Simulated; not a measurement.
# HfN and its elements: formation energy from the elements from a Python script

A script is to give a formation energy from the elements; the system is HfN and its elements.

All numbers are computed with the Python package of the program. Level of theory: DFT PBE, plane waves, PAW.

## 1. The structure

HfN Fm-3m: The structure is cubic, space group Fm-3m (No. 225). The conventional cell has a = 4.512 Å, b = 4.512 Å, c = 4.512 Å, α = 90.00°, β = 90.00°, γ = 90.00°. Hf (site symmetry m-3m) has 6 N at 2.26 Å as nearest neighbours. N (site symmetry m-3m) has 6 Hf at 2.26 Å as nearest neighbours.

Hf P6_3/mmc: The structure is hexagonal, space group P6_3/mmc (No. 194). Conventional cell: a = 3.197 Å, b = 3.197 Å, c = 5.058 Å, α = 90.00°, β = 90.00°, γ = 120.00°. Hf (site symmetry -6m2) has 12 Hf at 3.13 to 3.20 Å as nearest neighbours.

N in a box: The structure is orthorhombic, space group Pmmm (No. 47). Conventional cell: a = 9.000 Å, b = 9.500 Å, c = 10.000 Å, α = 90.00°, β = 90.00°, γ = 90.00°. N (site symmetry mm2) is surrounded by 1 N at 1.11 Å.

No structure file is read: the coordinates are typed or built in the script.

## 2. Script

formation_hfn.py

```python
# -*- coding: utf-8 -*-
"""Formation energy of HfN from the elements, after relaxing cells and atoms."""

from collections import Counter

import dft
import numpy as np

PHASES = {
    "HfN": (
        [[0.0, 2.256, 2.256], [2.256, 0.0, 2.256], [2.256, 2.256, 0.0]],
        [
            ("Hf", [0.0, 0.0, 0.0]),
            ("N", [0.5, 0.5, 0.5]),
        ],
    ),
    "Hf": (
        [[3.1967, 0.0, 0.0], [-1.59835, 2.768423, 0.0], [0.0, 0.0, 5.0578]],
        [
            ("Hf", [1 / 3, 2 / 3, 0.25]),
            ("Hf", [2 / 3, 1 / 3, 0.75]),
        ],
    ),
    "N2": (
        [[9.0, 0.0, 0.0], [0.0, 9.5, 0.0], [0.0, 0.0, 10.0]],
        [
            ("N", [0.5, 0.5, 0.4445]),
            ("N", [0.5, 0.5, 0.5555]),
        ],
    ),
}


def build(vectors, sites):
    crystal = dft.Crystal(lattice=dft.Lattice.of(vectors))
    for symbol, position in sites:
        crystal = crystal.atom(symbol, position)
    return crystal

GASES = {"N2"}


def solve(name, crystal):
    calc = (
        crystal.calculation()
        .functional(dft.Functional.PBE)
        .basis(510)
        .scf(tolerance=1e-08)
        .kpoints(spacing=0.3)
        .occupations("gaussian", width=0.02)
        .stress()
    )
    if name in GASES:
        return calc.kpoints(1, 1, 1).relax(force_tolerance=0.01, max_steps=40).run(threads=1)
    calc = calc.relax(force_tolerance=0.01, max_steps=40, cell=True)
    return calc.run(threads=1)


def counts(outcome):
    return Counter(site.symbol for site in outcome.lattice.sites)

def formation_energy(outcome, mu):
    n = counts(outcome)
    return (outcome.report["energy_sigma0_ev"] - sum(k * mu[element] for element, k in n.items())) / sum(n.values())


def volume_per_atom(outcome):
    return abs(np.linalg.det(outcome.lattice.cell_ang)) / len(outcome.lattice.sites)

phases = {name: build(*cell) for name, cell in PHASES.items()}

done = {name: solve(name, crystal) for name, crystal in phases.items()}

# energy of one atom in its reference phase
references = {"Hf": "Hf", "N": "N2"}
mu = {element: done[name].report["energy_sigma0_ev"] / len(done[name].lattice.sites) for element, name in references.items()}

target = done["HfN"]
heat = formation_energy(target, mu)
for element, value in mu.items():
    print(f"mu({element}) = {value:.4f} eV from {references[element]}, {volume_per_atom(done[references[element]]):.2f} A^3/atom")
print(f"formation energy of HfN: {heat:.4f} eV/atom = {96.4853 * heat:.1f} kJ/mol of atoms")
# no correction for the overbinding of the gas molecule is applied
```

## 3. Running it

Run with:

```bash
> python formation_hfn.py
```

What it wrote:

```text
DeckWarning: relax.cell: scf.convergence.dr2_threshold = 1e-8 eV is looser than the 2e-10 eV advised for a relaxation that steers and ends on the stress (1e-10 eV for each atom of the cell: 2). What an SCF threshold leaves in a stress goes as its square root, and in the free energy as the threshold itself, and one threshold admits the most on a small cell: of the crystals measured, under no hybrid functional and no lock of the moments, on runs that ended without the residual-converged pass, on stresses that held no estimate of that error, the worst erred by over 100 MPa in a component at 1e-7 eV an atom and by under 5 at 1e-10. Set scf.convergence.dr2_threshold to 2e-10 eV or tighter. The [...]
DeckWarning: output.stress: scf.convergence.dr2_threshold = 1e-8 eV is looser than the 2e-10 eV advised for a printed stress (1e-10 eV for each atom of the cell: 2). What an SCF threshold leaves in a stress goes as its square root, and in the free energy as the threshold itself, and one threshold admits the most on a small cell: of the crystals measured, under no hybrid functional and no lock of the moments, on runs that ended without the residual-converged pass, on stresses that held no estimate of that error, the worst erred by over 100 MPa in a component at 1e-7 eV an atom and by under 5 at 1e-10. Every solve of this run answers to scf.convergence.dr2_threshold, and the tensor of one is [...]
mu(Hf) = -15721.3669 eV from Hf, 22.58 A^3/atom
mu(N) = -384.0179 eV from N2, 427.50 A^3/atom
formation energy of HfN: -1.6569 eV/atom = -159.9 kJ/mol of atoms
```

(Warnings from the package without file and line, shortened.)

It took 25 s on 1 thread of Arm Neoverse V1, shared host; peak memory 0.73 GiB.

## 4. Run by run

One row for each of the 3 runs:

```csv
run,system,space group at the end,k spacing,k mesh,energy (eV/atom),from the elements (meV/atom),pressure (GPa),SCF cycles in all,CPU time (s)
1,HfN (2 atoms),Fm-3m,0.3,not set,-8054.3493,-1656.9,0.00,31,5.8
2,Hf (2 atoms),P6_3/mmc,0.3,not set,-15721.3669,0.0,-0.02,25,10
3,N (2 atoms),Pmmm,not set,"[1, 1, 1]",-384.0179,0.0,0.00,15,7.8
```

Energies are extrapolated to zero smearing width, as in the script. Totals carry meaning only in balanced differences at one level of theory.

## 5. How the relaxation of run 1 went

The steps of the relaxation:

| step | E - E(step 1) (eV/cell) | largest force component (eV/Å) | pressure (GPa) | volume (Å³) |
| --- | --- | --- | --- | --- |
| 1 | 0.0000 | 0.0000 | 6.54 | 22.96 |
| 2 | -0.0084 | 0.0000 | -2.91 | 23.78 |
| 3 | -0.0109 | 0.0000 | -0.11 | 23.52 |
| 4 | -0.0109 | 0.0000 | 0.00 | 23.51 |
| 5 | -0.0110 | 0.0000 | 0.00 | 23.51 |

Step 1 is the start. Step 5 repeats the geometry before it on a plane-wave basis chosen anew for that cell, so its energy need not be comparable with the rows above.

Lengths and angles in the start's conventional setting:

|  | before | after | change |
| --- | --- | --- | --- |
| a (Å) | 4.512 | 4.548 | +0.8 % |
| b (Å) | 4.512 | 4.548 | +0.8 % |
| c (Å) | 4.512 | 4.548 | +0.8 % |
| volume (Å³/atom) | 11.48 | 11.76 | +2.4 % |
| shortest distance (Å) | 2.256 | 2.274 | +0.8 % |
| space group (0.01 Å) | Fm-3m | Fm-3m | same |

Forces and stress were held to the start's 48 operations: a distortion of lower symmetry was not tested.

## 6. The relaxation of run 3, step by step

The steps of the relaxation:

| step | E - E(step 1) (eV/cell) | largest force component (eV/Å) |
| --- | --- | --- |
| 1 | 0.0000 | 1.0792 |
| 2 | -0.0043 | 0.0734 |
| 3 | -0.0043 | 0.0015 |

Step 1 is the start.

## 7. What came out

```
                               quantity            value
                       formation energy  -1.6569 eV/atom
                          runs compared                3
energy of HfN (run 1) from the elements   -1657 meV/atom
```

What this shows: The formation energy is negative: it is stable against its elements at zero temperature, which says nothing yet of competing compounds. The formation energy is -1.657 eV an atom (-159.9 kJ per mole of atoms), so HfN lies below the reference phases. In run 1, the volume grew by 2.4 % over 3 moves, and the space group stayed Fm-3m. Run 3: After 2 moves the largest shift is 0.004 Å. The start was already close to the minimum. Spin is left out of this run. For the metals among these cells the mesh is coarse, so their volumes and pressures are rough. Spin-orbit coupling, which matters for elements this heavy, is left out. The compound is the structure given, not necessarily its lowest; energies are at zero temperature, with no correction for gases. A semilocal functional's error on such energies is often 0.05 to 0.1 eV an atom, and 0.1 to 0.3 eV against gases such as O2 or F2.
